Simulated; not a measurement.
# MoPd3: structure types compared, part 3 of 3

2 trial structures of MoPd3 are relaxed, then compared.

DFT PBE, scalar-relativistic, plane waves, PAW. Earlier steps stand in the parts before.

### Step 8. Rough relaxation on the coarse mesh (candidate B)

The input, input.yaml:

```yaml
crystal:
  lattice:
    - [3.9044821237, 0.0, 0.0]
    - [0.0, 3.9044821237, 0.0]
    - [0.0, 0.0, 3.9044821237]
  atoms:
    - { symbol: Mo, position: [0.0, 0.0, 0.0] }
    - { symbol: Pd, position: [0.0, 0.5, 0.5] }
    - { symbol: Pd, position: [0.5, 0.0, 0.5] }
    - { symbol: Pd, position: [0.5, 0.5, 0.0] }
basis:
  ecutwfc: 420
kpoints:
  mp_grid: { grid: [4, 4, 4] }
hamiltonian:
  xc: pbe
scf:
  occupations: { method: gaussian, width: 0.1 }
  lower_state_search: "off"
output:
  forces: true
  stress: true
  eigenvalues: true
relax:
  adjacent_minimum: "off"
  f_tol: 0.04
  max_steps: 70
  cell: { stress_tol: 0.4 }
```

Command:

```bash
dft run input.yaml --threads 1 --pin off --max-ram 2560MiB --backend cpu --events-out ev --progress --plain --runs-dir out
```

Output:

```text
Warning: RAYON_NUM_THREADS=1 ignored (pool sized by the plan → 1); use --threads N
Engine: dft, aarch64-unknown-linux-gnu
Pseudopotentials: kind: paw
Pseudopotential: Mo, paw, valence charge 14, recommended cutoff 420 eV (normal), Mo.paw
Pseudopotential: Pd, paw, valence charge 18, recommended cutoff 420 eV (normal), Pd.paw
Functional definition: PBE
  parameter kappa = 0.804
  parameter beta = 0.06672455060314922
  exchange = pbe_x(kappa = kappa, mu = beta*pi^2/3)
  correlation = pbe_c(beta = beta)
Crystal: 4 atoms, lattice volume = 59.524 Å³
Basis set: ecut = 420 eV, 1189 PW (Γ), exchange–correlation on 54×54×54 points (8 copies of the dense FFT grid, shifted against one another)
Bands: 41, of which v1, the nominal top of the filled ones, is band 34 counted from 1 (33 counted from 0)
Symmetry: 48 space group operations
Space group: Pm-3m (ITA 221), of the structure as read, at distance tolerance 3.9e-5 Å
k-points: 10 of 64
Non-local potential: Mo, projectors of the file, l = 0: 3, l = 1: 2, l = 2: 2, l = 3: 1
Non-local potential: Pd, projectors of the file, l = 0: 2, l = 1: 2, l = 2: 2, l = 3: 1
PAW form: soft (Blöchl's): semilocal exchange-correlation on the pseudo side does not see the compensation charge
PAW one-centre angular grid: Mo, 590 points (default); XC on 64 Gauss nodes
PAW one-centre angular grid: Pd, 590 points (default); XC on 64 Gauss nodes
Initial density: superposition of atomic densities (neutral atoms: chi_scale 0, normalization atom), corrected by the library's trained network
Initial wavefunctions: pseudopotential atomic-orbital guess
Functional: x = pbe(κ = 0.804, μ = 0.2195149727645171), c = pbe(β = 0.06672455060314922)
SCF iter   1: F=—  HF=-25874.221661 eV  |F-HF|=—  |Δ(HF+E_count)|=         —  Δρ=1.07e-2  dr2=4.32e-2  ethr=1.77e-3  ⟨swp⟩=5.4  Hψ=1522  notcnv=0
preconditioner: auto → Kerker (q_TF=auto, 2.790 Å⁻¹)  [metal: Δε(μ)=0.054 eV  Ē_g=6.576 eV  σ=0.100 eV  W_gap=0.29  n_scr=26 (ndim 8)  ℏωp=28.9 eV  f_vac=0.000  D(μ)=6.48/eV (n_scr^D=80)]
SCF iter   2: F=—  HF=-25874.218536 eV  |F-HF|=—  |Δ(HF+E_count)|=   3.13e-3  Δρ=5.80e-3  dr2=1.28e-2  ethr=6.35e-5  ⟨swp⟩=1.0  Hψ=490  notcnv=0
SCF iter   3: F=—  HF=-25874.217493 eV  |F-HF|=—  |Δ(HF+E_count)|=   1.04e-3  Δρ=5.61e-4  dr2=1.44e-4  ethr=1.88e-5  ⟨swp⟩=1.6  Hψ=418  notcnv=0
SCF iter   4: F=—  HF=-25874.217483 eV  |F-HF|=—  |Δ(HF+E_count)|=   9.83e-6  Δρ=1.20e-4  dr2=1.03e-5  ethr=2.11e-7  ⟨swp⟩=2.2  Hψ=573  notcnv=0
SCF iter   5: F=—  HF=-25874.217489 eV  |F-HF|=—  |Δ(HF+E_count)|=   5.39e-6  Δρ=3.31e-5  dr2=8.82e-7  ethr=1.51e-8  ⟨swp⟩=2.0  Hψ=561  notcnv=0
SCF iter   6: F=-25874.217489 eV  HF=-25874.217489 eV  |F-HF|=1.74e-8  |Δ(HF+E_count)|=   1.34e-7  Δρ=9.21e-6  dr2=4.59e-8  ethr=1.47e-10  ⟨swp⟩=6.8  Hψ=1511  notcnv=0
SCF 1 converged in 6 iterations: F = -25874.217489 eV  dr2 = 4.59e-8
relax step   1: F+E_penalty+E_count = -25874.21748868 eV  Δ(F+E_penalty+E_count) = +0.000e0 eV  max|allowed force component| = 2.046e-28 eV/Å  Δτ_max = 0.0000 Å  P = +5.189 GPa  Ω = 59.524 Å³  (6 SCF iters, dr2 threshold 1.00e-7 eV, accepted)
Crystal: 4 atoms, lattice volume = 62.669 Å³
Basis set: ecut = 420 eV, 1237 PW (Γ), exchange–correlation on 54×54×54 points (8 copies of the dense FFT grid, shifted against one another)
Initial density: handed on by an earlier stage of this run
Initial wavefunctions: those handed on with the density
iter 1 solved again at ethr=3.10e-4 eV; its pass at ethr=3.10e-3 eV (dr2=2.11e-1 eV) is discarded
SCF iter   1: F=—  HF=-25874.235859 eV  |F-HF|=—  |Δ(HF+E_count)|=         —  Δρ=1.29e-2  dr2=2.11e-1  ethr=3.10e-4  ⟨swp⟩=1.0  Hψ=1881  notcnv=0
preconditioner: auto → Kerker (q_TF=auto, 2.766 Å⁻¹)  [metal: Δε(μ)=0.067 eV  Ē_g=6.327 eV  σ=0.100 eV  W_gap=0.36  n_scr=26 (ndim 8)  ℏωp=28.1 eV  f_vac=0.000  D(μ)=7.52/eV (n_scr^D=92)]
SCF iter   2: F=—  HF=-25874.219016 eV  |F-HF|=—  |Δ(HF+E_count)|=   1.68e-2  Δρ=6.33e-3  dr2=5.43e-2  ethr=3.10e-4  ⟨swp⟩=1.0  Hψ=410  notcnv=0
SCF iter   3: F=—  HF=-25874.213399 eV  |F-HF|=—  |Δ(HF+E_count)|=   5.62e-3  Δρ=1.02e-3  dr2=1.09e-3  ethr=7.98e-5  ⟨swp⟩=1.1  Hψ=412  notcnv=0
SCF iter   4: F=—  HF=-25874.213342 eV  |F-HF|=—  |Δ(HF+E_count)|=   5.69e-5  Δρ=2.54e-4  dr2=2.69e-5  ethr=1.60e-6  ⟨swp⟩=1.6  Hψ=481  notcnv=0
SCF iter   5: F=—  HF=-25874.213409 eV  |F-HF|=—  |Δ(HF+E_count)|=   6.72e-5  Δρ=5.32e-5  dr2=1.95e-6  ethr=3.95e-8  ⟨swp⟩=2.1  Hψ=710  notcnv=0
SCF iter   6: F=-25874.213409 eV  HF=-25874.213409 eV  |F-HF|=2.81e-8  |Δ(HF+E_count)|=   1.06e-7  Δρ=1.21e-5  dr2=9.13e-8  ethr=5.88e-10  ⟨swp⟩=5.1  Hψ=1486  notcnv=0
SCF 2 converged in 6 iterations: F = -25874.213409 eV  dr2 = 9.13e-8
relax step   2: F+E_penalty+E_count = -25874.21340931 eV  Δ(F+E_penalty+E_count) = +4.079e-3 eV  max|allowed force component| = 4.996e-30 eV/Å  Δτ_max = 0.0000 Å  P = -4.966 GPa  Ω = 62.669 Å³  energy of the carried Pulay correction = -1.224e-3 eV  (6 SCF iters, dr2 threshold 4.00e-7 eV, rejected (line search))
Crystal: 4 atoms, lattice volume = 61.038 Å³
Basis set: ecut = 420 eV, 1213 PW (Γ), exchange–correlation on 54×54×54 points (8 copies of the dense FFT grid, shifted against one another)
iter 1 solved again at ethr=8.15e-5 eV; its pass at ethr=3.10e-3 eV (dr2=5.54e-2 eV) is discarded
SCF iter   1: F=—  HF=-25874.245946 eV  |F-HF|=—  |Δ(HF+E_count)|=         —  Δρ=6.55e-3  dr2=5.23e-2  ethr=8.15e-5  ⟨swp⟩=1.0  Hψ=1677  notcnv=0
preconditioner: auto → Kerker (q_TF=auto, 2.778 Å⁻¹)  [metal: Δε(μ)=0.050 eV  Ē_g=6.382 eV  σ=0.100 eV  W_gap=0.27  n_scr=26 (ndim 8)  ℏωp=28.5 eV  f_vac=0.000  D(μ)=6.64/eV (n_scr^D=80)]
SCF iter   2: F=—  HF=-25874.241819 eV  |F-HF|=—  |Δ(HF+E_count)|=   4.13e-3  Δρ=3.24e-3  dr2=1.38e-2  ethr=7.69e-5  ⟨swp⟩=1.0  Hψ=410  notcnv=0
SCF iter   3: F=—  HF=-25874.240376 eV  |F-HF|=—  |Δ(HF+E_count)|=   1.44e-3  Δρ=5.24e-4  dr2=2.92e-4  ethr=2.03e-5  ⟨swp⟩=1.1  Hψ=412  notcnv=0
SCF iter   4: F=—  HF=-25874.240354 eV  |F-HF|=—  |Δ(HF+E_count)|=   2.21e-5  Δρ=1.28e-4  dr2=6.34e-6  ethr=4.29e-7  ⟨swp⟩=1.8  Hψ=438  notcnv=0
SCF iter   5: F=—  HF=-25874.240385 eV  |F-HF|=—  |Δ(HF+E_count)|=   3.09e-5  Δρ=2.51e-5  dr2=3.29e-7  ethr=9.33e-9  ⟨swp⟩=2.1  Hψ=723  notcnv=0
SCF iter   6: F=—  HF=-25874.240385 eV  |F-HF|=—  |Δ(HF+E_count)|=   4.74e-8  Δρ=5.32e-6  dr2=1.66e-8  ethr=4.83e-10  ⟨swp⟩=1.0  Hψ=410  notcnv=0
SCF iter   7: F=-25874.240385 eV  HF=-25874.240385 eV  |F-HF|=5.09e-11  |Δ(HF+E_count)|=  8.44e-10  Δρ=9.94e-7  dr2=3.96e-10  ethr=3.76e-12  ⟨swp⟩=4.1  Hψ=1332  notcnv=0
SCF 3 converged in 7 iterations: F = -25874.240385 eV  dr2 = 3.96e-10
relax step   3: F+E_penalty+E_count = -25874.24038469 eV  Δ(F+E_penalty+E_count) = -2.290e-2 eV  max|allowed force component| = 8.783e-29 eV/Å  Δτ_max = 0.0000 Å  P = -0.085 GPa  Ω = 61.038 Å³  energy of the carried Pulay correction = -5.973e-4 eV  (7 SCF iters, accepted)
Initial wavefunctions: pseudopotential atomic-orbital guess (no wavefunctions were taken with the density)
iter 1 solved again at ethr=8.98e-9 eV; its pass at ethr=3.10e-3 eV (dr2=6.11e-6 eV) is discarded
SCF iter   1: F=—  HF=-25874.240750 eV  |F-HF|=—  |Δ(HF+E_count)|=         —  Δρ=3.12e-4  dr2=1.52e-6  ethr=8.98e-9  ⟨swp⟩=3.1  Hψ=2617  notcnv=0
preconditioner: auto → Kerker (q_TF=auto, 2.778 Å⁻¹)  [metal: Δε(μ)=0.043 eV  Ē_g=6.457 eV  σ=0.100 eV  W_gap=0.23  n_scr=26 (ndim 8)  ℏωp=28.5 eV  f_vac=0.000  D(μ)=6.90/eV (n_scr^D=92)]
SCF iter   2: F=—  HF=-25874.240885 eV  |F-HF|=—  |Δ(HF+E_count)|=   1.35e-4  Δρ=1.59e-4  dr2=4.04e-7  ethr=2.23e-9  ⟨swp⟩=1.0  Hψ=410  notcnv=0
iter 3 did not close the SCF: its close was put off for the readings that it lacked (scf_convergence_deferred on its scf_iter line)
SCF iter   3: F=-25874.240923 eV  HF=-25874.240923 eV  |F-HF|=6.06e-8  |Δ(HF+E_count)|=   3.80e-5  Δρ=6.89e-6  dr2=2.47e-9  ethr=5.94e-10  ⟨swp⟩=2.3  Hψ=714  notcnv=0
iter 4 did not close the SCF: its close was put off for the readings that it lacked (scf_convergence_deferred on its scf_iter line)
SCF iter   4: F=-25874.240923 eV  HF=-25874.240923 eV  |F-HF|=1.46e-11  |Δ(HF+E_count)|=   6.11e-8  Δρ=7.81e-7  dr2=2.76e-10  ethr=3.64e-12  ⟨swp⟩=2.1  Hψ=662  notcnv=0
iter 5 did not close the SCF: its close was put off for the readings that it lacked (scf_convergence_deferred on its scf_iter line)
SCF iter   5: F=-25874.240923 eV  HF=-25874.240923 eV  |F-HF|=1.46e-11  |Δ(HF+E_count)|=  1.02e-10  Δρ=1.18e-7  dr2=1.31e-11  ethr=1.00e-12  ⟨swp⟩=1.0  Hψ=410  notcnv=0
SCF iter   6: F=-25874.240923 eV  HF=-25874.240923 eV  |F-HF|=3.64e-12  |Δ(HF+E_count)|=  7.28e-12  Δρ=2.41e-8  dr2=3.91e-13  ethr=1.00e-12  ⟨swp⟩=1.2  Hψ=862  notcnv=0
SCF 4 converged in 6 iterations: F = -25874.240923 eV  dr2 = 3.91e-13
relax step   4: F+E_penalty+E_count = -25874.24092327 eV  Δ(F+E_penalty+E_count) = -5.386e-4 eV  max|allowed force component| = 4.713e-29 eV/Å  Δτ_max = 0.0000 Å  P = -0.099 GPa  Ω = 61.038 Å³  stress off target by 9.89e-2 GPa  SCF on the basis re-selected at this cell (its energy is not comparable with the rows above)  (6 SCF iters)
basis re-selected at this cell: Δ(F+E_penalty+E_count) = -5.386e-4 eV, ΔP = -0.014 GPa vs the last step (what re-selecting the basis moved, of the pressure what is left beyond the Pulay correction that the steps carried, after the strain that the cell walked since its last selection, with what the two solves' SCF thresholds leave and, on support functions, any second-order correction that the steps lacked; it is no measure of the basis error at this ecutwfc). This SCF's stress stands 9.89e-2 GPa from its target on what of the cell is left free (relax.cell.stress_tol is 4.00e-1 GPa) and its largest allowed force component is 4.71e-29 eV/Å (relax.f_tol is 4.00e-2 eV/Å): within both
SCF converged after 6 iterations
Free energy (F): -25874.240923 eV
Harris-Foulkes:  -25874.240923 eV  (|F-HF|=3.64e-12)
Internal energy: -25874.206414 eV  (E = F + TS)
E sigma→0 (E₀):  -25874.223669 eV
Entropy (-TS):   -0.034509 eV (-8.627 meV/atom)
Fermi energy:    20.492666 eV
--- Per-component energies (eV) ---
  E_band       = -494.533604
  E_kinetic    = 1979.491562
  E_local      = -6257.032309  (includes V_loc(G=0)·N_el)
  E_nonlocal   = 792.118578
  E_hartree    = 2492.570893
  E_xc         = -689.509110
  E_vxc        = -863.926897  (∫ρ·V_xc dr)
  E_paw        = -14450.542399  (= ΣΔE_a)
  E_vpaw       = -1130.326929  (= ΣTr[D̂ρ^β])
  E_aug_tail   = 0.000626  (compensation charges beyond the density's cutoff)
  E_ewald      = -9741.304256
  E_smearing   = -0.034509  (= −TS)
  E_closure    = -0.000000  (closes the sum)
  Σ components = -25874.240923   (vs F -25874.240923, Δ=0.00e0)
--- Forces (eV/Å), atoms counted from 1 ---
  atom   1  Mo     0.00000000     0.00000000     0.00000000
  atom   2  Pd     0.00000000     0.00000000    -0.00000000
  atom   3  Pd    -0.00000000    -0.00000000     0.00000000
  atom   4  Pd     0.00000000    -0.00000000     0.00000000
  max |Σ_I F_I| component: 4.71e-29 eV/Å
--- Stress (GPa, compression-positive) ---
       -0.098908      -0.000000       0.000000
       -0.000000      -0.098908      -0.000000
        0.000000      -0.000000      -0.098908
  P = ⅓ Tr σ = -0.0989 GPa (-0.989 kbar)
--- Band table (eV; the first three rows and the last of 10) ---
  k-point 0: bands = ["-64.6211", "-64.5745", "-64.5745", "-41.0979", "-30.4416", "-30.4416", "-30.4416", "-30.3310", "-30.3310", "-30.3310", "-30.1622", "-30.1622", "-30.1622", "-15.1458", "-15.1458", "-15.1458", "12.5834", "14.2464", "14.2464", "14.4012", "14.6369", "14.6369", "14.6369", "16.9761", "16.9761", "16.9761", "18.5232", "18.5232", "19.2874", "19.7169", "19.7169", "19.7169", "21.3439", "21.3439", "22.2309", "22.2309", "22.2309", "23.0049", "23.0049", "23.0049", "31.0086"]
  k-point 1: bands = ["-64.6151", "-64.5805", "-64.5745", "-41.0981", "-30.4227", "-30.4227", "-30.4116", "-30.3373", "-30.3373", "-30.3324", "-30.1933", "-30.1748", "-30.1748", "-15.1620", "-15.1483", "-15.1483", "13.3267", "14.6186", "14.7475", "14.8038", "14.9238", "15.0903", "15.0903", "16.5864", "17.2453", "17.2453", "18.1102", "18.4576", "18.4576", "18.5842", "18.8565", "19.7180", "20.0455", "20.6818", "20.6818", "20.9652", "21.4646", "22.1856", "25.5883", "25.5883", "29.6709"]
  k-point 2: bands = ["-64.6055", "-64.5900", "-64.5745", "-41.0982", "-30.3958", "-30.3958", "-30.3688", "-30.3507", "-30.3507", "-30.3338", "-30.2373", "-30.1882", "-30.1882", "-15.1781", "-15.1509", "-15.1509", "14.7437", "14.8208", "15.3487", "15.4785", "15.5351", "15.8735", "16.2092", "16.2092", "16.5775", "16.5775", "17.6493", "17.8753", "17.8753", "17.9561", "18.0355", "18.7633", "19.7150", "19.7150", "19.7190", "20.6038", "20.6157", "22.1454", "28.6041", "28.6041", "29.0432"]
  k-point 9: bands = ["-64.5899", "-64.5899", "-64.5899", "-41.0959", "-30.4591", "-30.4591", "-30.4591", "-30.4428", "-30.2466", "-30.2466", "-30.2466", "-30.1326", "-30.1326", "-15.1603", "-15.1603", "-15.1603", "14.4361", "14.4361", "14.4361", "14.4448", "16.6067", "16.6067", "16.6067", "17.0244", "17.0244", "17.0244", "17.2439", "17.2439", "19.3765", "19.3765", "19.3765", "20.5337", "20.7567", "20.7567", "20.7567", "21.1157", "21.1157", "21.1157", "21.6473", "21.6473", "27.8141"]
--- Relaxed structure (3 steps of the walk, 2 accepted, 1 SCFs on fresh bases) ---
  F+E_penalty+E_count = -25874.24092327 eV   max|allowed force component| = 4.713e-29 eV/Å   (the final SCF, on the basis selected at the relaxed cell)
  cell:  # Å, volume = 61.0381 Å³
    - [3.9373159231320103, 0.0, 0.0]
    - [-5.135813185032629e-34, 3.9373159231320103, -6.419766481290786e-35]
    - [6.419766481290786e-35, -6.419766481290786e-35, 3.9373159231320103]
  atoms:
    - { symbol: Mo, position: [-3.925412248789773e-47, 4.906765310987217e-48, -2.0561683207946429e-47] }
    - { symbol: Pd, position: [-5.419030449711927e-47, 0.49999999999999994, 0.49999999999999994] }
    - { symbol: Pd, position: [0.49999999999999994, -3.060716507762078e-47, 0.49999999999999994] }
    - { symbol: Pd, position: [0.49999999999999994, 0.49999999999999994, 9.347994573547454e-48] }
```

Wall time 6.2 s (1 thread of Arm Neoverse V2, shared host); peak memory 0.31 GiB.

Step by step:

| step | E - E(step 1) (eV/cell) | largest force component (eV/Å) | pressure (GPa) | volume (Å³) |
| --- | --- | --- | --- | --- |
| 1 | 0.0000 | 0.0000 | 5.19 | 59.52 |
| 2 | 0.0041 | 0.0000 | -4.97 | 62.67 |
| 3 | -0.0229 | 0.0000 | -0.08 | 61.04 |
| 4 | -0.0234 | 0.0000 | -0.10 | 61.04 |

Step 1 is the start. Step 4 repeats the geometry before it on a plane-wave basis chosen anew for that cell, so its energy need not be comparable with the rows above. Step 2 was tried and not accepted.

|  | before | after | change |
| --- | --- | --- | --- |
| a (Å) | 3.904 | 3.937 | +0.8 % |
| b (Å) | 3.904 | 3.937 | +0.8 % |
| c (Å) | 3.904 | 3.937 | +0.8 % |
| volume (Å³/atom) | 14.88 | 15.26 | +2.5 % |
| shortest distance (Å) | 2.761 | 2.784 | +0.8 % |
| space group (0.01 Å) | Pm-3m | Pm-3m | same |

Forces and stress were held to the start's 48 operations: a distortion of lower symmetry was not tested.

### Step 9. Full relaxation (candidate B)

The input, input.yaml:

```yaml
crystal:
  lattice:
    - [3.9373159231, 0.0, 0.0]
    - [0.0, 3.9373159231, 0.0]
    - [0.0, 0.0, 3.9373159231]
  atoms:
    - { symbol: Mo, position: [0.0, 0.0, 0.0] }
    - { symbol: Pd, position: [0.0, 0.5, 0.5] }
    - { symbol: Pd, position: [0.5, 0.0, 0.5] }
    - { symbol: Pd, position: [0.5, 0.5, 0.0] }
basis:
  ecutwfc: 420
kpoints:
  mp_grid: { grid: [12, 12, 12] }
hamiltonian:
  xc: pbe
scf:
  occupations: { method: gaussian, width: 0.1 }
output:
  forces: true
  stress: true
  eigenvalues: true
relax:
  adjacent_minimum: "off"
  f_tol: 0.01
  max_steps: 80
  cell: { stress_tol: 0.05 }
```

Command:

```bash
dft run input.yaml --threads 1 --pin off --max-ram 2560MiB --backend cpu --events-out ev --progress --plain --runs-dir out
```

Output (excerpt; [...] marks lines left out):

```text
Warning: RAYON_NUM_THREADS=1 ignored (pool sized by the plan → 1); use --threads N
[...]
[... 4 set-up lines as earlier in the session ...]
[...]
Crystal: 4 atoms, lattice volume = 61.038 Å³
[...]
  cell:  # Å, volume = 60.9969 Å³
    - [3.9364310734142225, 0.0, 0.0]
    - [0.0, 3.9364310734142225, 0.0]
    - [0.0, 0.0, 3.9364310734142225]
  atoms:
    - { symbol: Mo, position: [-4.425603831548699e-47, 1.042681530993149e-48, 4.63414013774733e-49] }
    - { symbol: Pd, position: [1.1585350344368308e-48, 0.5, 0.5] }
    - { symbol: Pd, position: [0.5, 4.28657962741628e-48, 0.5] }
    - { symbol: Pd, position: [0.5, 0.5, -4.63414013774733e-49] }
```

Run time: 42 s. Hardware: 1 thread of Arm Neoverse V2, shared host; peak memory 0.43 GiB.

Relaxation path:

```csv
step,energy from step 1 (eV/cell),largest force component (eV/Å),pressure (GPa),volume (Å³)
1,0.0000,0.0000,-0.14,61.04
2,0.0000,0.0000,0.17,60.94
3,0.0000,0.0000,0.00,61.00
4,0.0000,0.0000,0.00,61.00
```

Step 1 is the start. Step 4 repeats the geometry before it on a plane-wave basis chosen anew for that cell, so its energy need not be comparable with the rows above. Step 2 was tried and not accepted.

|  | before | after | change |
| --- | --- | --- | --- |
| a (Å) | 3.937 | 3.936 | 0.0 % |
| b (Å) | 3.937 | 3.936 | 0.0 % |
| c (Å) | 3.937 | 3.936 | 0.0 % |
| volume (Å³/atom) | 15.26 | 15.25 | -0.1 % |
| shortest distance (Å) | 2.784 | 2.783 | 0.0 % |
| space group (0.01 Å) | Pm-3m | Pm-3m | same |

The run keeps the 48 symmetry operations of the start, so it could not have lowered the symmetry.

### Step 10. What came out

The summary covers parts 1 to 3.

Formation energies count from the elements, computed with the same settings in runs not shown here.

Rows marked E are candidates relaxed earlier by the same steps.

| candidate | start | space group at the end | atoms | volume (Å³/atom) | energy above the lowest (meV/atom) | gap on the mesh (eV) | formation energy (eV/atom) |
| --- | --- | --- | --- | --- | --- | --- | --- |
| E1 | A15 type (Pm-3n, No. 223) | Pm-3n | 8 | 15.50 | 0.0 | 0.00 | +0.020 |
| B | Cu3Au (L1_2) type (Pm-3m, No. 221) | Pm-3m | 4 | 15.25 | 69.3 | 0.00 | +0.089 |
| A | BiF3 (D0_3) type (Fm-3m, No. 225) | Fm-3m | 4 | 15.40 | 109.3 | 0.00 | +0.129 |

In words: E1 (Pm-3n) is lowest, 69 meV/atom under B. The ranking holds among these candidates alone. The lowest formation energy here, +0.02 eV/atom, is positive, so the elements lie lower than the structures tried; another structure of the compound can lie lower.
